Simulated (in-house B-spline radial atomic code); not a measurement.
**La⁴⁰⁺: excited configurations in jj coupling**

Aim: the energies of several excited configurations of La⁴⁰⁺ above a reference configuration, each from its own self-consistent run.

Program: in-house B-spline radial atomic code version 1. Level of theory: Dirac-Hartree-Fock, average of configuration, Fermi nucleus, basis-set limit. These are calculated values, not measurements, unless marked.

### Step 1. What is computed

* element: lanthanum (Z = 57)
* charge: +40
* electrons: 17
* configuration: 1s2 2s2 2p6 3s2 3p-2 3p+3
* Hamiltonian: Dirac-Coulomb
* nucleus: Fermi, rms radius 4.855 fm

In configurations, a minus sign after the shell means j = l − 1/2 and a plus sign j = l + 1/2; the count of electrons follows.

Settings of the run:

```ini
Z = 57
electrons = 17.0
configuration = 1s2 2s2 2p6 3s2 3p-2 3p+3
hamiltonian = dirac
method = hf
spin_polarised = False
nucleus = fermi
rms_radius = 4.855
mass_number = 139
atomic_mass = 138.906362927
speed_of_light = 137.035999084
```

From the earlier run of the reference: total energy -7132.840277 hartree. Levels, eight at most:

```
orbital  occupation  energy (eV)  <r> (bohr)
  1s1/2           2     -41508.8     0.02506
  2s1/2           2     -8605.22      0.1055
  2p1/2           2     -8251.00     0.08874
  2p3/2           4     -7824.85     0.09466
  3s1/2           2     -3282.79      0.2602
  3p1/2           2     -3144.81      0.2477
  3p3/2           3     -3042.70      0.2566
```

### Step 2. Run with 1s2 2s2 2p6 3s1 3p-1 3p+4 4s1

Changes to the settings of step 1:

```diff
@@ -2,3 +2,3 @@
 electrons = 17.0
-configuration = 1s2 2s2 2p6 3s2 3p-2 3p+3
+configuration = 1s2 2s2 2p6 3s1 3p-1 3p+4 4s1
 hamiltonian = dirac
```

From the run's result record (rounded, not every field):

```text
{
  "status": "converged",
  "iterations": 16,
  "energy [hartree]": {"total": -7071.17886283, "kinetic": 7640.10605144, "nuclear": -15570.3815602, "coulomb": 974.936780214, "exact_exchange": -115.840134262},
  "breit [hartree]": {"gaunt": 6.826569, "retardation": -0.6610459, "frequency_dependence": -0.0875469},
  "qed [hartree]": {"self_energy": 5.289117, "uehling": -0.7687072, "wichmann_kroll": 0.01997586},
  "recoil [hartree]": 0.02066673,
  "total_with_corrections [hartree]": -7060.53983462,
  "orbitals [hartree, bohr; first row names the columns]": [
    ["name", "occ", "eps", "<r>"],
    ["1s1/2", 2.0, -1527.7826, 0.025059],
    ["2s1/2", 2.0, -318.01361, 0.10556],
    ["2p1/2", 2.0, -304.95361, 0.088799],
    ["2p3/2", 4.0, -289.5661, 0.094455],
    ["3s1/2", 1.0, -114.414, 0.2402],
    ["3p1/2", 1.0, -116.72944, 0.24642],
    ["3p3/2", 4.0, -112.69116, 0.25556],
    ["4s1/2", 1.0, -70.410109, 0.51124]
  ],
  "sum_r [bohr^k]": {"-1": 273.1706, "1": 2.836757, "2": 0.8111679},
  "energy_minus_base [hartree]": 61.6614145,
  "energy_minus_base_with_corrections [hartree]": 61.5237305
}
```

Wall time 0.54 s (1 thread, shared host).

energy_minus_base is the energy less that of the reference run.

### Step 3. Run with 1s2 2s2 2p6 3s1 3p-1 3p+4 4p+1

Changes to the settings of step 2:

```diff
@@ -2,3 +2,3 @@
 electrons = 17.0
-configuration = 1s2 2s2 2p6 3s1 3p-1 3p+4 4s1
+configuration = 1s2 2s2 2p6 3s1 3p-1 3p+4 4p+1
 hamiltonian = dirac
```

Main fields:

```text
{
  "status": "converged",
  "iterations": 7,
  "energy [hartree]": {"total": -7067.78315047, "kinetic": 7633.18362041, "nuclear": -15560.3761925, "coulomb": 975.295345209, "exact_exchange": -115.885923595},
  "breit [hartree]": {"gaunt": 6.833152, "retardation": -0.6653658, "frequency_dependence": -0.08936506},
  "qed [hartree]": {"self_energy": 5.263962, "uehling": -0.76493, "wichmann_kroll": 0.0198796},
  "recoil [hartree]": 0.02059477,
  "total_with_corrections [hartree]": -7057.16522326,
  "orbitals [hartree, bohr; first row names the columns]": [
    ["name", "occ", "eps", "<r>"],
    ["1s1/2", 2.0, -1527.7378, 0.025059],
    ["2s1/2", 2.0, -317.96202, 0.10557],
    ["2p1/2", 2.0, -304.91659, 0.088808],
    ["2p3/2", 4.0, -289.5601, 0.094452],
    ["3s1/2", 1.0, -121.93894, 0.25912],
    ["3p1/2", 1.0, -116.71874, 0.24646],
    ["3p3/2", 4.0, -112.72006, 0.25553],
    ["4p3/2", 1.0, -59.362662, 0.49697]
  ],
  "sum_r [bohr^k]": {"-1": 272.995, "1": 2.841354, "2": 0.818164},
  "energy_minus_base [hartree]": 65.0571268,
  "energy_minus_base_with_corrections [hartree]": 64.8983418
}
```

It took 0.29 s on 1 thread, shared host.

### Step 4. Configuration 1s2 2s2 2p6 3s2 3p+4 6d-1

Changes to the settings of step 3:

```diff
@@ -2,3 +2,3 @@
 electrons = 17.0
-configuration = 1s2 2s2 2p6 3s1 3p-1 3p+4 4p+1
+configuration = 1s2 2s2 2p6 3s2 3p+4 6d-1
 hamiltonian = dirac
```

Main fields:

```text
{
  "status": "converged",
  "iterations": 7,
  "energy [hartree]": {"total": -7037.81660504, "kinetic": 7603.55803604, "nuclear": -15476.8087332, "coulomb": 954.889812533, "exact_exchange": -119.455720438},
  "breit [hartree]": {"gaunt": 6.738268, "retardation": -0.6466509, "frequency_dependence": -0.08760777},
  "qed [hartree]": {"self_energy": 5.336177, "uehling": -0.7748662, "wichmann_kroll": 0.02013124},
  "recoil [hartree]": 0.02083843,
  "total_with_corrections [hartree]": -7027.21031484,
  "orbitals [hartree, bohr; first row names the columns]": [
    ["name", "occ", "eps", "<r>"],
    ["1s1/2", 2.0, -1529.6973, 0.025055],
    ["2s1/2", 2.0, -319.63079, 0.10538],
    ["2p1/2", 2.0, -306.38245, 0.088783],
    ["2p3/2", 4.0, -291.16549, 0.094391],
    ["3s1/2", 2.0, -122.73578, 0.25899],
    ["3p3/2", 4.0, -114.08197, 0.25504],
    ["6d3/2", 1.0, -24.499966, 1.1824]
  ],
  "sum_r [bohr^k]": {"-1": 271.529, "1": 3.53651, "2": 2.120954},
  "energy_minus_base [hartree]": 95.0236722,
  "energy_minus_base_with_corrections [hartree]": 94.8532503
}
```

Wall time 0.34 s (1 thread, shared host).

Radial density 4πr²n(r) and radial functions P(r) = rR(r):

```
r (bohr)      4πr²n    3p3/2    6d3/2
 0.00211      8.963   0.0115   0.0001
 0.00315      16.50   0.0244   0.0002
 0.00469      28.55   0.0509   0.0005
 0.00699      45.42   0.1039   0.0014
  0.0104      63.68   0.2048   0.0040
  0.0155      75.09   0.3853   0.0112
  0.0231      72.09   0.6718   0.0305
  0.0345      64.58   1.0415   0.0786
  0.0514      76.45   1.3154   0.1828
  0.0766      89.98   1.1013   0.3622
   0.114      57.96   0.0197   0.5416
   0.170      29.19  -1.5632   0.4294
   0.254      30.47  -2.1912  -0.2472
   0.378      9.922  -1.2506  -0.6399
   0.563     0.6002  -0.2569   0.4690
   0.839     0.1381  -0.0127   0.3701
    1.25      1.410  -0.0001  -1.1874
    1.86     0.1689   0.0000  -0.4110
    2.78  0.0001120   0.0000  -0.0106
    4.14  1.140e-10   0.0000   0.0000
```

On the record's full grid the radial density has clear maxima near r = 0.019, 0.077, 0.21, 0.69, 1.2 bohr.

### Step 5. 1s2 2s2 2p6 3s1 3p-1 3p+4 6d+1

Changes to the settings of step 4:

```diff
@@ -2,3 +2,3 @@
 electrons = 17.0
-configuration = 1s2 2s2 2p6 3s2 3p+4 6d-1
+configuration = 1s2 2s2 2p6 3s1 3p-1 3p+4 6d+1
 hamiltonian = dirac
```

Main fields:

```text
{
  "status": "converged",
  "iterations": 7,
  "energy [hartree]": {"total": -7032.82908272, "kinetic": 7597.32342433, "nuclear": -15469.1448739, "coulomb": 954.426607381, "exact_exchange": -115.434240517},
  "breit [hartree]": {"gaunt": 6.79586, "retardation": -0.6578891, "frequency_dependence": -0.0878949},
  "qed [hartree]": {"self_energy": 5.261926, "uehling": -0.7650296, "wichmann_kroll": 0.01988179},
  "recoil [hartree]": 0.02052674,
  "total_with_corrections [hartree]": -7022.24170167,
  "orbitals [hartree, bohr; first row names the columns]": [
    ["name", "occ", "eps", "<r>"],
    ["1s1/2", 2.0, -1529.2871, 0.025058],
    ["2s1/2", 2.0, -319.294, 0.10553],
    ["2p1/2", 2.0, -306.29168, 0.088774],
    ["2p3/2", 4.0, -290.90229, 0.094427],
    ["3s1/2", 1.0, -123.03696, 0.25882],
    ["3p1/2", 1.0, -117.84489, 0.24613],
    ["3p3/2", 4.0, -113.79856, 0.25523],
    ["6d5/2", 1.0, -24.405936, 1.1873]
  ],
  "sum_r [bohr^k]": {"-1": 271.3945, "1": 3.529615, "2": 2.128083},
  "energy_minus_base [hartree]": 100.011195,
  "energy_minus_base_with_corrections [hartree]": 99.8218634
}
```

It took 0.4 s on 1 thread, shared host.

### Step 6. Configuration 1s2 2s2 2p6 3s2 3p-2 3p+2 5d+1

Changes to the settings of step 5:

```diff
@@ -2,3 +2,3 @@
 electrons = 17.0
-configuration = 1s2 2s2 2p6 3s1 3p-1 3p+4 6d+1
+configuration = 1s2 2s2 2p6 3s2 3p-2 3p+2 5d+1
 hamiltonian = dirac
```

Main fields:

```text
{
  "status": "converged",
  "iterations": 7,
  "energy [hartree]": {"total": -7056.51852769, "kinetic": 7639.11143498, "nuclear": -15542.2904852, "coulomb": 964.170577631, "exact_exchange": -117.510055148},
  "breit [hartree]": {"gaunt": 6.828323, "retardation": -0.647276, "frequency_dependence": -0.07827725},
  "qed [hartree]": {"self_energy": 5.324457, "uehling": -0.7757207, "wichmann_kroll": 0.02015585},
  "recoil [hartree]": 0.02077384,
  "total_with_corrections [hartree]": -7045.82609192,
  "orbitals [hartree, bohr; first row names the columns]": [
    ["name", "occ", "eps", "<r>"],
    ["1s1/2", 2.0, -1528.6772, 0.025057],
    ["2s1/2", 2.0, -318.876, 0.10542],
    ["2p1/2", 2.0, -305.99528, 0.088631],
    ["2p3/2", 4.0, -290.21192, 0.094569],
    ["3s1/2", 2.0, -122.18559, 0.25917],
    ["3p1/2", 2.0, -117.38867, 0.24643],
    ["3p3/2", 2.0, -113.65093, 0.25516],
    ["5d5/2", 1.0, -35.462961, 0.79467]
  ],
  "sum_r [bohr^k]": {"-1": 272.6778, "1": 3.132694, "2": 1.250829},
  "energy_minus_base [hartree]": 76.3217496,
  "energy_minus_base_with_corrections [hartree]": 76.2374732
}
```

Run time: 0.31 s. Hardware: 1 thread, shared host.

### Step 7. 1s2 2s2 2p6 3s2 3p-1 3p+4

Changes to the settings of step 6:

```diff
@@ -2,3 +2,3 @@
 electrons = 17.0
-configuration = 1s2 2s2 2p6 3s2 3p-2 3p+2 5d+1
+configuration = 1s2 2s2 2p6 3s2 3p-1 3p+4
 hamiltonian = dirac
```

Main fields:

```text
{
  "status": "converged",
  "iterations": 7,
  "energy [hartree]": {"total": -7129.09031442, "kinetic": 7704.86493497, "nuclear": -15717.0853631, "coulomb": 1004.73573261, "exact_exchange": -121.605618943},
  "breit [hartree]": {"gaunt": 6.884621, "retardation": -0.6659269, "frequency_dependence": -0.08689416},
  "qed [hartree]": {"self_energy": 5.334813, "uehling": -0.7748641, "wichmann_kroll": 0.02013344},
  "recoil [hartree]": 0.02090676,
  "total_with_corrections [hartree]": -7118.35752465,
  "orbitals [hartree, bohr; first row names the columns]": [
    ["name", "occ", "eps", "<r>"],
    ["1s1/2", 2.0, -1525.6651, 0.025059],
    ["2s1/2", 2.0, -316.36081, 0.10551],
    ["2p1/2", 2.0, -303.14919, 0.088862],
    ["2p3/2", 4.0, -287.78499, 0.094528],
    ["3s1/2", 2.0, -120.69797, 0.26021],
    ["3p1/2", 1.0, -115.81045, 0.24749],
    ["3p3/2", 4.0, -111.8159, 0.25664]
  ],
  "sum_r [bohr^k]": {"-1": 275.7444, "1": 2.611433, "2": 0.6195937},
  "energy_minus_base [hartree]": 3.74996287,
  "energy_minus_base_with_corrections [hartree]": 3.70604045
}
```

Run time: 0.21 s. Hardware: 1 thread, shared host.

### Step 8. The excitation energies

| net move | configuration | energy above the reference (eV) | with Breit, QED, recoil (eV) | largest <r> (bohr) |
| --- | --- | --- | --- | --- |
| 3p1/2 → 3p3/2 | 1s2 2s2 2p6 3s2 3p-1 3p+4 | 102.04 | 100.85 | 0.260 |
| 3p1/2, 3s → 3p3/2, 4s | 1s2 2s2 2p6 3s1 3p-1 3p+4 4s1 | 1677.89 | 1674.15 | 0.511 |
| 3p1/2, 3s → 3p3/2, 4p3/2 | 1s2 2s2 2p6 3s1 3p-1 3p+4 4p+1 | 1770.29 | 1765.97 | 0.497 |
| 3p3/2 → 5d5/2 | 1s2 2s2 2p6 3s2 3p-2 3p+2 5d+1 | 2076.82 | 2074.53 | 0.795 |
| 2×3p1/2 → 3p3/2, 6d3/2 | 1s2 2s2 2p6 3s2 3p+4 6d-1 | 2585.73 | 2581.09 | 1.18 |
| 3p1/2, 3s → 3p3/2, 6d5/2 | 1s2 2s2 2p6 3s1 3p-1 3p+4 6d+1 | 2721.44 | 2716.29 | 1.19 |

What this shows: The energies run from 102.04 eV (3p1/2 → 3p3/2) to 2721.44 eV (3p1/2, 3s → 3p3/2, 6d5/2). Two partly filled shells share a symmetry and can mix in the average, which may lower the energy, for: 3p1/2, 3s → 3p3/2, 4s. These are averages over configurations, without correlation, not spectroscopic levels.
